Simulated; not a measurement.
# AlClFH5O2Si: two geometries relaxed, part 2 of 3

Aim: relax the geometries before and after the reaction (ligand exchange), and see whether they are two minima and how far apart in energy. Meant to form: Al1–O9, H11–F2; to break: Al1–F2, H11–O9. The start is a guess near the saddle point, from which both ends are pulled out.

RKS B3LYP/def2-SVP. Earlier steps stand in the parts before.

### Step 4. End point A

It starts where the restrained run ended.

Input file input.yaml:

```yaml
crystal:
  periodic: [false, false, false]
  atoms:
    - { symbol: Al, position_ang: [-0.297851, -0.358072, -0.0214] }
    - { symbol: F, position_ang: [-0.422195, -0.258434, 1.652569] }
    - { symbol: O, position_ang: [1.134617, -0.874591, -0.72104] }
    - { symbol: Si, position_ang: [2.505978, -1.538188, -1.375928] }
    - { symbol: H, position_ang: [2.14332, -2.748026, -2.173374] }
    - { symbol: H, position_ang: [3.164757, -0.537674, -2.266502] }
    - { symbol: H, position_ang: [3.447112, -1.934516, -0.288859] }
    - { symbol: Cl, position_ang: [-2.074105, -0.161477, -1.103858] }
    - { symbol: O, position_ang: [-0.104474, 2.44385, 0.913121] }
    - { symbol: H, position_ang: [-0.987391, 2.814774, 0.764798] }
    - { symbol: H, position_ang: [-0.229968, 1.853554, 1.695172] }
basis:
  gaussian: { orbitals: def2-SVP }
hamiltonian:
  xc: b3lyp
relax:
  f_tol: 0.03
  max_steps: 50
```

Command:

```bash
$ dft run input.yaml --threads 4 --pin off --max-ram 5120MiB --backend cpu --events-out ev --progress --plain --runs-dir out
```

The program printed:

```text
Warning: RAYON_NUM_THREADS=4 ignored (pool sized by the plan → 4); use --threads N
The last accepted step is kept in <dir> (removed where the run ends without a failure and the disk answers)
Engine: dft, x86_64-unknown-linux-gnu
Functional definition: B3LYP
  parameter a0 = 0.2
  parameter ax = 0.72
  parameter ac = 0.81
  exchange = (1 - a0 - ax)*slater_x + ax*b88_x + a0*exact_x
  correlation = (1 - ac)*vwn_rpa_c + ac*lyp_c
1204 factors; integrals over basis functions are off by at most 6.3e-4 eV
mean field evaluation 1: about -33873.6594 eV, gradient 7.8e1 eV
mean field evaluation 2: about -33849.2943 eV, gradient 1.4e2 eV
mean field evaluation 4: about -33883.9122 eV, gradient 8.0e0 eV
mean field evaluation 8: about -33884.0291 eV, gradient 9.4e-2 eV
mean field -33884.02913326 eV, -1245.2151032275 hartree, gradient 2.9e-5 eV, S^2 0.000000; 0 other end points of the search recorded, 0 dependent functions left out
the calculation of the forces begins
reference -33884.02944407 eV, -1245.2151146495 hartree; 37, 37 occupied and 84, 84 virtual orbitals, 1204 factors
relax step   1: F+E_penalty+E_count = -33884.02913326 eV  Δ(F+E_penalty+E_count) = +0.000e0 eV  max|allowed force component| = 1.019e0 eV/Å  Δτ_max = 0.0000 Å  (26 SCF iters, accepted)
these checks for a lower state are left out or cut short: starts, cluster_reference, orbital_swaps, neighbouring_geometries, increment
1204 factors; integrals over basis functions are off by at most 6.7e-4 eV
mean field evaluation 16: about -33883.8335 eV, gradient 1.1e1 eV
mean field -33884.18451293 eV, -1245.2208133250 hartree, gradient 1.2e-5 eV, S^2 0.000000; 0 other end points of the search recorded, 0 dependent functions left out
the calculation of the forces begins
reference -33884.18482360 eV, -1245.2208247418 hartree; 37, 37 occupied and 84, 84 virtual orbitals, 1204 factors
relax step   2: F+E_penalty+E_count = -33884.18451293 eV  Δ(F+E_penalty+E_count) = -1.554e-1 eV  max|allowed force component| = 1.007e0 eV/Å  Δτ_max = 0.1950 Å  (29 SCF iters, accepted)
these checks for a lower state are left out or cut short: starts, cluster_reference, orbital_swaps, neighbouring_geometries, increment
1204 factors; integrals over basis functions are off by at most 6.8e-4 eV
mean field -33884.43088347 eV, -1245.2298672753 hartree, gradient 7.1e-6 eV, S^2 0.000000; 0 other end points of the search recorded, 0 dependent functions left out
the calculation of the forces begins
reference -33884.43119165 eV, -1245.2298786009 hartree; 37, 37 occupied and 84, 84 virtual orbitals, 1204 factors
relax step   3: F+E_penalty+E_count = -33884.43088347 eV  Δ(F+E_penalty+E_count) = -2.464e-1 eV  max|allowed force component| = 1.378e0 eV/Å  Δτ_max = 0.1923 Å  (30 SCF iters, accepted)
these checks for a lower state are left out or cut short: starts, cluster_reference, orbital_swaps, neighbouring_geometries, increment
1204 factors; integrals over basis functions are off by at most 6.3e-4 eV
mean field evaluation 32: about -33884.7074 eV, gradient 2.2e-1 eV
mean field -33884.70773592 eV, -1245.2400414152 hartree, gradient 1.8e-5 eV, S^2 0.000000; 0 other end points of the search recorded, 0 dependent functions left out
the calculation of the forces begins
reference -33884.70803962 eV, -1245.2400525761 hartree; 37, 37 occupied and 84, 84 virtual orbitals, 1204 factors
relax step   4: F+E_penalty+E_count = -33884.70773592 eV  Δ(F+E_penalty+E_count) = -2.769e-1 eV  max|allowed force component| = 8.244e-1 eV/Å  Δτ_max = 0.1962 Å  (30 SCF iters, accepted)
these checks for a lower state are left out or cut short: starts, cluster_reference, orbital_swaps, neighbouring_geometries, increment
1204 factors; integrals over basis functions are off by at most 5.3e-4 eV
mean field -33884.80251290 eV, -1245.2435244048 hartree, gradient 1.5e-5 eV, S^2 0.000000; 0 other end points of the search recorded, 0 dependent functions left out
the calculation of the forces begins
reference -33884.80281556 eV, -1245.2435355275 hartree; 37, 37 occupied and 84, 84 virtual orbitals, 1204 factors
relax step   5: F+E_penalty+E_count = -33884.80251290 eV  Δ(F+E_penalty+E_count) = -9.478e-2 eV  max|allowed force component| = 8.065e-1 eV/Å  Δτ_max = 0.1947 Å  (29 SCF iters, accepted)
these checks for a lower state are left out or cut short: starts, cluster_reference, orbital_swaps, neighbouring_geometries, increment
1204 factors; integrals over basis functions are off by at most 3.9e-4 eV
mean field -33884.85626149 eV, -1245.2454996292 hartree, gradient 7.1e-6 eV, S^2 0.000000; 0 other end points of the search recorded, 0 dependent functions left out
the calculation of the forces begins
reference -33884.85656406 eV, -1245.2455107485 hartree; 37, 37 occupied and 84, 84 virtual orbitals, 1204 factors
relax step   6: F+E_penalty+E_count = -33884.85626149 eV  Δ(F+E_penalty+E_count) = -5.375e-2 eV  max|allowed force component| = 2.867e-1 eV/Å  Δτ_max = 0.1377 Å  (28 SCF iters, accepted)
these checks for a lower state are left out or cut short: starts, cluster_reference, orbital_swaps, neighbouring_geometries, increment
1204 factors; integrals over basis functions are off by at most 3.1e-4 eV
mean field -33884.86871492 eV, -1245.2459572843 hartree, gradient 5.8e-6 eV, S^2 0.000000; 0 other end points of the search recorded, 0 dependent functions left out
the calculation of the forces begins
reference -33884.86901756 eV, -1245.2459684062 hartree; 37, 37 occupied and 84, 84 virtual orbitals, 1204 factors
relax step   7: F+E_penalty+E_count = -33884.86871492 eV  Δ(F+E_penalty+E_count) = -1.245e-2 eV  max|allowed force component| = 1.550e-1 eV/Å  Δτ_max = 0.0953 Å  (29 SCF iters, accepted)
these checks for a lower state are left out or cut short: starts, cluster_reference, orbital_swaps, neighbouring_geometries, increment
1204 factors; integrals over basis functions are off by at most 3.2e-4 eV
mean field evaluation 64: about -33884.8722 eV, gradient 7.8e-6 eV
mean field -33884.87216187 eV, -1245.2460839576 hartree, gradient 7.8e-6 eV, S^2 0.000000; 0 other end points of the search recorded, 0 dependent functions left out
the calculation of the forces begins
reference -33884.87246428 eV, -1245.2460950709 hartree; 37, 37 occupied and 84, 84 virtual orbitals, 1204 factors
relax step   8: F+E_penalty+E_count = -33884.87216187 eV  Δ(F+E_penalty+E_count) = -3.447e-3 eV  max|allowed force component| = 8.130e-2 eV/Å  Δτ_max = 0.0256 Å  (30 SCF iters, accepted)
these checks for a lower state are left out or cut short: starts, cluster_reference, orbital_swaps, neighbouring_geometries, increment
1204 factors; integrals over basis functions are off by at most 3.4e-4 eV
mean field -33884.87353513 eV, -1245.2461344240 hartree, gradient 7.8e-6 eV, S^2 0.000000; 0 other end points of the search recorded, 0 dependent functions left out
the calculation of the forces begins
reference -33884.87383750 eV, -1245.2461455355 hartree; 37, 37 occupied and 84, 84 virtual orbitals, 1204 factors
relax step   9: F+E_penalty+E_count = -33884.87353513 eV  Δ(F+E_penalty+E_count) = -1.373e-3 eV  max|allowed force component| = 5.071e-2 eV/Å  Δτ_max = 0.0227 Å  (29 SCF iters, accepted)
these checks for a lower state are left out or cut short: starts, cluster_reference, orbital_swaps, neighbouring_geometries, increment
1204 factors; integrals over basis functions are off by at most 3.6e-4 eV
mean field -33884.87407398 eV, -1245.2461542261 hartree, gradient 7.7e-6 eV, S^2 0.000000; 0 other end points of the search recorded, 0 dependent functions left out
the calculation of the forces begins
reference -33884.87437652 eV, -1245.2461653442 hartree; 37, 37 occupied and 84, 84 virtual orbitals, 1204 factors
relax step  10: F+E_penalty+E_count = -33884.87407398 eV  Δ(F+E_penalty+E_count) = -5.388e-4 eV  max|allowed force component| = 3.180e-2 eV/Å  Δτ_max = 0.0267 Å  (30 SCF iters, accepted)
these checks for a lower state are left out or cut short: starts, cluster_reference, orbital_swaps, neighbouring_geometries, increment
1204 factors; integrals over basis functions are off by at most 3.6e-4 eV
mean field -33884.87421276 eV, -1245.2461593263 hartree, gradient 8.8e-6 eV, S^2 0.000000; 0 other end points of the search recorded, 0 dependent functions left out
the calculation of the forces begins
reference -33884.87451539 eV, -1245.2461704476 hartree; 37, 37 occupied and 84, 84 virtual orbitals, 1204 factors
relax step  11: F+E_penalty+E_count = -33884.87421276 eV  Δ(F+E_penalty+E_count) = -1.388e-4 eV  max|allowed force component| = 1.521e-2 eV/Å  Δτ_max = 0.0095 Å  (24 SCF iters, accepted)
1204 factors; integrals over basis functions are off by at most 3.6e-4 eV
mean field evaluation 96: about -33884.8742 eV, gradient 4.9e-3 eV
mean field -33884.87421276 eV, -1245.2461593263 hartree, gradient 8.8e-6 eV, S^2 0.000000; 1 other end points of the search recorded, 0 dependent functions left out
the calculation of the forces begins
reference -33884.87451539 eV, -1245.2461704476 hartree; 37, 37 occupied and 84, 84 virtual orbitals, 1204 factors
Total energy: -33884.87451539 eV, -1245.2461704476 hartree
Atom 0 at    -0.295866    -0.112245     0.188730 Å, force     0.001004     0.003306     0.015209 eV/Å
Atom 1 at    -0.514339    -0.543712     1.796386 Å, force    -0.002236     0.004461    -0.002693 eV/Å
Atom 2 at     1.102723    -0.650755    -0.598746 Å, force     0.010919    -0.004620    -0.006880 eV/Å
Atom 3 at     2.409976    -1.367589    -1.295383 Å, force    -0.006347     0.000465     0.001690 eV/Å
Atom 4 at     1.999740    -2.558646    -2.097102 Å, force     0.000890     0.000335    -0.000326 eV/Å
Atom 5 at     3.103399    -0.403617    -2.201638 Å, force     0.000373     0.001772    -0.000393 eV/Å
Atom 6 at     3.384651    -1.813309    -0.254756 Å, force    -0.000459     0.000910     0.000471 eV/Å
Atom 7 at    -2.075444     0.150229    -0.949277 Å, force    -0.001600     0.003380    -0.002722 eV/Å
Atom 8 at    -0.020818     1.788014     0.638485 Å, force     0.001664    -0.011465    -0.007234 eV/Å
Atom 9 at    -0.722660     2.333617     0.243171 Å, force    -0.005333     0.002545     0.000402 eV/Å
Atom 10 at    -0.091560     1.879214     1.604830 Å, force     0.001126    -0.001090     0.002475 eV/Å
Dipole moment:     0.053941     0.920208     0.282444 e Å
```

It took 46 s on 4 threads of Intel Xeon Platinum 8259CL at 2.50GHz (Skylake/Cascade Lake), shared host; peak memory 0.32 GiB.

Relaxation path:

```
step  energy from step 1 (eV)  largest force component (eV/Å)
   1                   0.0000                          1.0190
   2                  -0.1554                          1.0073
   3                  -0.4018                          1.3784
   4                  -0.6786                          0.8244
   5                  -0.7734                          0.8065
   6                  -0.8271                          0.2867
   7                  -0.8396                          0.1550
   8                  -0.8430                          0.0813
   9                  -0.8444                          0.0507
  10                  -0.8449                          0.0318
  11                  -0.8451                          0.0152
```

Step 1 is the start.

After: Bond lengths: Al1–F2 1.679 Å, Al1–O3 1.693 Å, O3–Si4 1.646 Å, Si4–H5 1.493 Å, Si4–H6 1.494 Å, Si4–H7 1.494 Å, Al1–Cl8 2.129 Å, Al1–O9 1.972 Å, O9–H10 0.973 Å, O9–H11 0.973 Å. Angles (14 of 16 angles, heavy atoms first): F2–Al1–O3 118.1°, F2–Al1–Cl8 115.8°, F2–Al1–O9 92.7°, O3–Al1–Cl8 118.8°, O3–Al1–O9 107.3°, Cl8–Al1–O9 96.9°, Al1–O3–Si4 172.6°, O3–Si4–H5 110.9°, O3–Si4–H6 110.2°, O3–Si4–H7 110.7°, Al1–O9–H10 110.3°, Al1–O9–H11 107.9°, H5–Si4–H6 108.5°, H5–Si4–H7 108.4°.

Pairs that crossed the distance rule for bonds on the way: came closer Al1–O9.

(Part 2 of 3 ends here.)
